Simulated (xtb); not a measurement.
# C2H7BOSi (SMILES CC1B[SiH2]O1): GFN2-xTB

What is the solvation energy at fixed shape (ALPB, ether) of C2H7BOSi at GFN2-xTB? 

The calculation is run with xtb 6.7.1.

### Step 1. The structure to begin with

C2H7BOSi has 12 atoms, charge 0, and is taken as a singlet. As SMILES, `CC1B[SiH2]O1`. The shape was relaxed beforehand at GFN2-xTB.

Bond lengths: C1–C2 1.528 Å, C2–B3 1.582 Å, B3–Si4 1.961 Å, C2–O5 1.451 Å, Si4–O5 1.664 Å, C1–H6 1.088 Å, C1–H7 1.087 Å, C1–H8 1.088 Å, C2–H9 1.099 Å, B3–H10 1.164 Å, Si4–H11 1.468 Å, Si4–H12 1.466 Å. Some angles: C1–C2–B3 117.7°, C1–C2–O5 110.0°, B3–C2–O5 98.2°, C2–B3–Si4 83.9°, B3–Si4–O5 78.1°, C2–O5–Si4 99.8°, C1–C2–H9 108.2°, B3–C2–H9 114.8°, O5–C2–H9 107.0°, C2–C1–H6 109.9°.

### Step 2. A single-point energy at GFN2-xTB

The input, start.xyz:

```xyz
12
start
C     -1.460723     0.784560    -0.209544
C     -0.289887    -0.118636    -0.593220
B      0.108544    -1.272287     0.413936
Si     1.795647    -0.282388     0.554838
O      0.951514     0.631404    -0.549710
H     -1.339862     1.134559     0.813779
H     -2.395812     0.235496    -0.291296
H     -1.494388     1.651190    -0.866359
H     -0.433086    -0.443492    -1.633814
H     -0.523912    -2.190822     0.748756
H      2.118213     0.554161     1.716979
H      3.040551    -0.739045    -0.070245
```

Launch:

```bash
xtb -c 0 --sp --gfn2 -- start.xyz | tee start.out
```

Standard output, shortened:

```text
* xtb version 6.7.1
[...]
          :  # basis functions                  33          :
[...]
          :  # electrons                        28          :
[...]
          :  Hamiltonian                  GFN2-xTB          :
[...]
          :  net charge                          0          :
          :  unpaired electrons                  0          :
[...]
   *** convergence criteria satisfied after 13 iterations ***
[...]
         ::                     SUMMARY                     ::
         :::::::::::::::::::::::::::::::::::::::::::::::::::::
         :: total energy             -14.867005473545 Eh    ::
         :: gradient norm              0.000257069080 Eh/a0 ::
         :: HOMO-LUMO gap              2.393588586677 eV    ::
         ::.................................................::
         :: SCC energy               -15.013245820435 Eh    ::
         :: -> isotropic ES            0.052266012128 Eh    ::
         :: -> anisotropic ES          0.001800684476 Eh    ::
         :: -> anisotropic XC          0.000519524056 Eh    ::
         :: -> dispersion             -0.006813992966 Eh    ::
         :: repulsion energy           0.146240346890 Eh    ::
         :: add. restraining           0.000000000000 Eh    ::
         :: total charge               0.000000000000 e     ::
         :::::::::::::::::::::::::::::::::::::::::::::::::::::
[...]
        14        2.0000           -0.3720203             -10.1232 (HOMO)
        15                         -0.2840575              -7.7296 (LUMO)
[...]
     #   Z          covCN         q      C6AA      α(0)
     1   6 C        3.750    -0.102    22.519     6.768
     2   6 C        4.086     0.027    20.042     6.359
     3   5 B        2.784     0.175    18.654     7.221
     4  14 Si       3.986     0.481    97.149    18.848
     5   8 O        1.620    -0.438    21.615     6.275
     6   1 H        0.925     0.034     2.526     2.485
     7   1 H        0.925     0.037     2.489     2.467
     8   1 H        0.925     0.051     2.310     2.377
     9   1 H        0.923     0.025     2.656     2.549
    10   1 H        0.941    -0.091     5.242     3.579
    11   1 H        0.917    -0.099     5.528     3.677
    12   1 H        0.918    -0.101     5.593     3.699
[...]
     #   Z sym  total        # sym  WBO       # sym  WBO       # sym  WBO
 ---------------------------------------------------------------------------
     1   6 C    3.996 --     2 C    0.991     6 H    0.990     7 H    0.985
                             8 H    0.982
     2   6 C    3.916 --     3 B    1.056     1 C    0.991     5 O    0.964
                             9 H    0.946
     3   5 B    3.113 --     2 C    1.056    10 H    0.982     4 Si   0.879
     4  14 Si   3.699 --     5 O    1.101     3 B    0.879    12 H    0.877
                            11 H    0.876
     5   8 O    2.171 --     4 Si   1.101     2 C    0.964
     6   1 H    0.999 --     1 C    0.990
     7   1 H    0.998 --     1 C    0.985
     8   1 H    0.997 --     1 C    0.982
     9   1 H    0.999 --     2 C    0.946
    10   1 H    0.992 --     3 B    0.982
[...]
molecular dipole:
                 x           y           z       tot (Debye)
 q only:       -0.154      -0.718       0.542
   full:       -0.545      -0.518       0.174       1.962
molecular quadrupole (traceless):
[...]
          | TOTAL ENERGY              -14.867005473545 Eh   |
          | GRADIENT NORM               0.000257069080 Eh/α |
          | HOMO-LUMO GAP               2.393588586677 eV   |
           -------------------------------------------------
[...]
```

Standard error:

```text
normal termination of xtb
```

Wall time 0.029 s (1 thread of Intel Xeon 6975P-C (Granite Rapids), shared host).

### Step 3. A single-point energy at GFN2-xTB (ALPB ether)

The input, start.xyz:

```xyz
12
C2H7BOSi
C     -1.46072     0.78456    -0.20954
C     -0.28989    -0.11864    -0.59322
B      0.10854    -1.27229     0.41394
Si     1.79565    -0.28239     0.55484
O      0.95151     0.63140    -0.54971
H     -1.33986     1.13456     0.81378
H     -2.39581     0.23550    -0.29130
H     -1.49439     1.65119    -0.86636
H     -0.43309    -0.44349    -1.63381
H     -0.52391    -2.19082     0.74876
H      2.11821     0.55416     1.71698
H      3.04055    -0.73904    -0.07024
```

Launch:

```bash
xtb start.xyz --alpb ether --scc --gfn2 | tee xtb.out
```

Standard output, shortened:

```text
* xtb version 6.7.1
[...]
      * Solvation model:               ALPB
        Solvent                        ether
[...]
        Solvent mass                       7.4120E+01 g/mol
[...]
          :  # basis functions                  33          :
[...]
          :  # electrons                        28          :
[...]
          :  Hamiltonian                  GFN2-xTB          :
[...]
          :  net charge                          0          :
          :  unpaired electrons                  0          :
[...]
   *** convergence criteria satisfied after 14 iterations ***
[...]
         ::                     SUMMARY                     ::
         :::::::::::::::::::::::::::::::::::::::::::::::::::::
         :: total energy             -14.873837213768 Eh    ::
         :: total w/o Gsasa/hb       -14.868623783901 Eh    ::
         :: gradient norm              0.004674840968 Eh/a0 ::
         :: HOMO-LUMO gap              2.421786305133 eV    ::
         ::.................................................::
         :: SCC energy               -15.020078840952 Eh    ::
         :: -> isotropic ES            0.055518927275 Eh    ::
         :: -> anisotropic ES          0.001627130353 Eh    ::
         :: -> anisotropic XC          0.000616091124 Eh    ::
         :: -> dispersion             -0.006838141432 Eh    ::
         :: -> Gsolv                  -0.007005580217 Eh    ::
         ::    -> Gelec               -0.001792150351 Eh    ::
         ::    -> Gsasa               -0.009081667914 Eh    ::
         ::    -> Ghb                 -0.001085199530 Eh    ::
         ::    -> Gshift               0.004953437577 Eh    ::
[...]
        14        2.0000           -0.3757168             -10.2238 (HOMO)
        15                         -0.2867178              -7.8020 (LUMO)
[...]
molecular dipole:
                 x           y           z       tot (Debye)
 q only:       -0.258      -0.760       0.552
   full:       -0.602      -0.540       0.178       2.104
molecular quadrupole (traceless):
[...]
          | TOTAL ENERGY              -14.873837213768 Eh   |
          | GRADIENT NORM               0.004674840968 Eh/α |
          | HOMO-LUMO GAP               2.421786305133 eV   |
           -------------------------------------------------
[...]
```

Standard error:

```text
normal termination of xtb
```

It took 0.029 s on 1 thread of Intel Xeon 6975P-C (Granite Rapids), shared host.

### Step 4. Summary of results

At GFN2-xTB:

```
                                        quantity          value
                         gas phase: total energy   -14.86701 Eh
                        gas phase: dipole moment         1.96 D
                          gas phase: HOMO energy      -10.12 eV
                          gas phase: LUMO energy       -7.73 eV
                        gas phase: HOMO–LUMO gap        2.39 eV
                    gas phase: dispersion energy  -17.89 kJ/mol
       gas phase: mean polarisability (D4 model)     66.3 bohr³
                       ALPB, ether: total energy   -14.87384 Eh
                      ALPB, ether: dipole moment         2.10 D
                        ALPB, ether: HOMO energy      -10.22 eV
                        ALPB, ether: LUMO energy       -7.80 eV
                      ALPB, ether: HOMO–LUMO gap        2.42 eV
                  ALPB, ether: dispersion energy  -17.95 kJ/mol
         ALPB, ether: solvent term in the energy   -18.4 kJ/mol
     ALPB, ether: mean polarisability (D4 model)     66.4 bohr³
energy change from gas to solvent at fixed shape      -0.186 eV
```

**Reading.** The solvent model (ALPB, ether) lowers the energy by 0.19 eV (−17.9 kJ/mol) at the same shape. Mulliken charges (gas phase) run from -0.44 on O5 to +0.48 on Si4.
